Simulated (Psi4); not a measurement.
**CH5FOSn (SMILES [CH3][SnH]([OH])[F]): MP2/def2-TZVPP (density fitting, core potential, density fitting for correlation, sweep point 4)**

Aim: the energy change on altering one bond length of CH5FOSn at MP2/def2-TZVPP (density fitting, core potential, density fitting for correlation, sweep point 4), from 2 runs. 

The results are computed with Psi4 1.11.

## (1) Starting point

The species is CH5FOSn (9 atoms), meant as a singlet with charge 0. As SMILES, `[CH3][SnH]([OH])[F]`. The shape is that of a PBE0-D4/def2-TZVP optimisation. This is one conformer, not always the lowest.

Bond lengths: C1–Sn2 2.120 Å, Sn2–O3 1.954 Å, Sn2–F4 1.928 Å, C1–H5 1.090 Å, C1–H6 1.090 Å, C1–H7 1.090 Å, Sn2–H8 1.697 Å, O3–H9 0.960 Å. Some angles: C1–Sn2–O3 112.2°, C1–Sn2–F4 104.4°, O3–Sn2–F4 104.6°, C1–Sn2–H8 121.5°, O3–Sn2–H8 105.6°, F4–Sn2–H8 107.3°, Sn2–C1–H5 109.8°, Sn2–C1–H6 110.0°, Sn2–C1–H7 108.7°, Sn2–O3–H9 113.8°.

## (2) A single-point energy at MP2/def2-TZVPP (density fitting, core potential, density fitting for correlation, sweep point 4)

The input, ch5fosn.in:

```
memory 1.6 GB

molecule mol {
  0 1
  C     -0.348000     1.320900    -0.172600
  Sn    -0.271200    -0.757400     0.237600
  O      1.527400    -1.346400     0.725000
  F     -0.613200    -1.596000    -1.464600
  H     -1.361700     1.603400    -0.455800
  H     -0.043600     1.885400     0.708500
  H      0.329800     1.539100    -0.997600
  H     -1.308700    -1.477000     1.371800
  H      2.177700    -1.218400     0.030600
  units angstrom
  symmetry c1
}

set {
  basis           def2-TZVPP
  puream          true
  scf_type        df
  num_frozen_docc 7
}

e, wfn = energy("mp2", return_wfn=True)
print_variables()
```

The run is started by

```
$ psi4 -n 1 ch5fosn.in ch5fosn.out
```

ch5fosn.out:

```text
[...]
    !!!  WARNING: ECP capability is in beta. Please check occupations closely.  !!!
[...]
  Running in c1 symmetry.
[...]
  Nuclear repulsion =  217.047786034856898
[...]
  Multiplicity = 1
[...]
  Nalpha       = 25
  Nbeta        = 25
[...]
    Number of basis functions: 213
[...]
 WARNING: Atomic UHF is not converging! Try casting from a smaller basis or call Rob at CCMST.
   -------------------------
[...]
   @DF-RHF iter   1:  -428.32749276009719   -2.32027e+00   3.70032e-03 ADIIS/DIIS
[...]
   @DF-RHF iter  12:  -428.57592825038103   -2.11458e-11   6.19123e-09 DIIS
[...]
    Orbital Energies [Eh]
    ---------------------
    Doubly Occupied:
       1A    -26.227057     2A    -20.544574     3A    -11.245209
       4A     -5.886741     5A     -4.079263     6A     -4.077601
       7A     -4.075647     8A     -1.516265     9A     -1.376319
      10A     -1.347653    11A     -1.344724    12A     -1.342326
      13A     -1.338041    14A     -1.270435    15A     -0.958614
      16A     -0.701584    17A     -0.635429    18A     -0.600538
      19A     -0.595373    20A     -0.582953    21A     -0.582086
      22A     -0.543986    23A     -0.499212    24A     -0.494716
      25A     -0.434575
[...]
  @DF-RHF Final Energy:  -428.57592825038103
   => Energetics <=
    Nuclear Repulsion Energy =            217.0477860348568981
    One-Electron Energy =               -1106.6455828337257117
    Two-Electron Energy =                 461.0218685484877597
    Total Energy =                       -428.5759282503810255
[...]
 Multipole Moments:
 ------------------------------------------------------------------------------------
     Multipole            Electronic (a.u.)      Nuclear  (a.u.)        Total (a.u.)
 ------------------------------------------------------------------------------------
 L = 1.  Multiply by 2.5417464519 to convert [e a0] to [Debye]
 Dipole X            :        -10.4554958           10.3066047           -0.1488911
 Dipole Y            :         -7.6125966            8.7997235            1.1871268
 Dipole Z            :         11.1270156          -10.7487494            0.3782662
 Magnitude           :                                                    1.2548004
[...]
```

It took 14 s on 1 thread of Intel Xeon at 2.50GHz (Skylake/Cascade Lake), shared host; peak memory 0.43 GiB.

## (3) The distorted shape

The input, ch5fosn.inp:

```
memory 1.6 GB

molecule molecule1 {
  0 1
  C     -0.890223     1.146346     0.487379
  Sn    -0.813423    -0.931954     0.897579
  O      0.985177    -1.520954     1.384979
  F     -1.155423    -1.770554    -0.804621
  H     -1.903923     1.428846     0.204179
  H     -0.585823     1.710846     1.368479
  H      0.329800     1.539100    -0.997600
  H     -1.850923    -1.651554     2.031779
  H      1.635477    -1.392954     0.690579
  units angstrom
  symmetry c1
}

set {
  puream true
  scf_type df
  num_frozen_docc 7
}

energy("mp2/def2-TZVPP")
```

The run is started by

```
$ psi4 -n 1 ch5fosn.inp ch5fosn.out
```

ch5fosn.out:

```text
[...]
    !!!  WARNING: ECP capability is in beta. Please check occupations closely.  !!!
[...]
  Running in c1 symmetry.
[...]
  Nuclear repulsion =  214.468471163906969
[...]
  Multiplicity = 1
[...]
  Nalpha       = 25
  Nbeta        = 25
[...]
    Number of basis functions: 213
[...]
 WARNING: Atomic UHF is not converging! Try casting from a smaller basis or call Rob at CCMST.
   -------------------------
[...]
   @DF-RHF iter   1:  -428.11103767123160   -2.45234e+00   3.83900e-03 DIIS/ADIIS
[...]
   @DF-RHF iter  13:  -428.43102800029919   -1.38698e-11   5.01970e-09 DIIS
[...]
    Orbital Energies [Eh]
    ---------------------
    Doubly Occupied:
       1A    -26.229772     2A    -20.547599     3A    -11.313308
       4A     -5.895916     5A     -4.088434     6A     -4.086781
       7A     -4.085048     8A     -1.519038     9A     -1.383636
      10A     -1.357180    11A     -1.353919    12A     -1.351328
      13A     -1.346558    14A     -1.274659    15A     -0.937200
      16A     -0.705518    17A     -0.639077    18A     -0.606341
      19A     -0.599818    20A     -0.595320    21A     -0.550720
      22A     -0.507674    23A     -0.499824    24A     -0.468774
      25A     -0.398435
[...]
  @DF-RHF Final Energy:  -428.43102800029919
   => Energetics <=
    Nuclear Repulsion Energy =            214.4684711639069690
    One-Electron Energy =               -1101.1152412132355494
    Two-Electron Energy =                 458.2157420490293589
    Total Energy =                       -428.4310280002991931
[...]
 Multipole Moments:
 ------------------------------------------------------------------------------------
     Multipole            Electronic (a.u.)      Nuclear  (a.u.)        Total (a.u.)
 ------------------------------------------------------------------------------------
 L = 1.  Multiply by 2.5417464519 to convert [e a0] to [Debye]
 Dipole X            :        -11.4244468           11.0309485           -0.3934983
 Dipole Y            :         -8.0314210            9.0329063            1.0014853
 Dipole Z            :         12.3232813          -11.6304009            0.6928804
 Magnitude           :                                                    1.2798035
[...]
```

Run time: 13 s. Hardware: 1 thread of Intel Xeon at 2.50GHz (Skylake/Cascade Lake), shared host; peak memory 0.42 GiB.

## (4) Summary of results

Level: MP2/def2-TZVPP (density fitting, core potential, density fitting for correlation, sweep point 4), 7 core orbitals frozen.

| quantity | value |
| --- | --- |
| first shape: total energy | -429.57993 Eh |
| first shape: HOMO energy (Hartree–Fock orbitals) | -11.83 eV |
| first shape: LUMO energy (Hartree–Fock orbitals) | 2.52 eV |
| first shape: HOMO–LUMO gap (Hartree–Fock orbitals) | 14.34 eV |
| first shape: correlation energy (7 core orbitals frozen) | -1004.0 mEh |
| distorted shape: total energy | -429.44516 Eh |
| distorted shape: HOMO energy (Hartree–Fock orbitals) | -10.84 eV |
| distorted shape: LUMO energy (Hartree–Fock orbitals) | 0.68 eV |
| distorted shape: HOMO–LUMO gap (Hartree–Fock orbitals) | 11.52 eV |
| distorted shape: correlation energy (7 core orbitals frozen) | -1014.1 mEh |
| energy change with the C1–H7 bond stretched from 1.090 to 1.962 Å | 3.667 eV |

With the C1–H7 bond stretched from 1.090 to 1.962 Å the energy rises by 3.67 eV (85 kcal/mol). The first shape isn't relaxed at this level, so the change isn't measured from a minimum. A restricted reference can't describe the breaking bond well at this length.
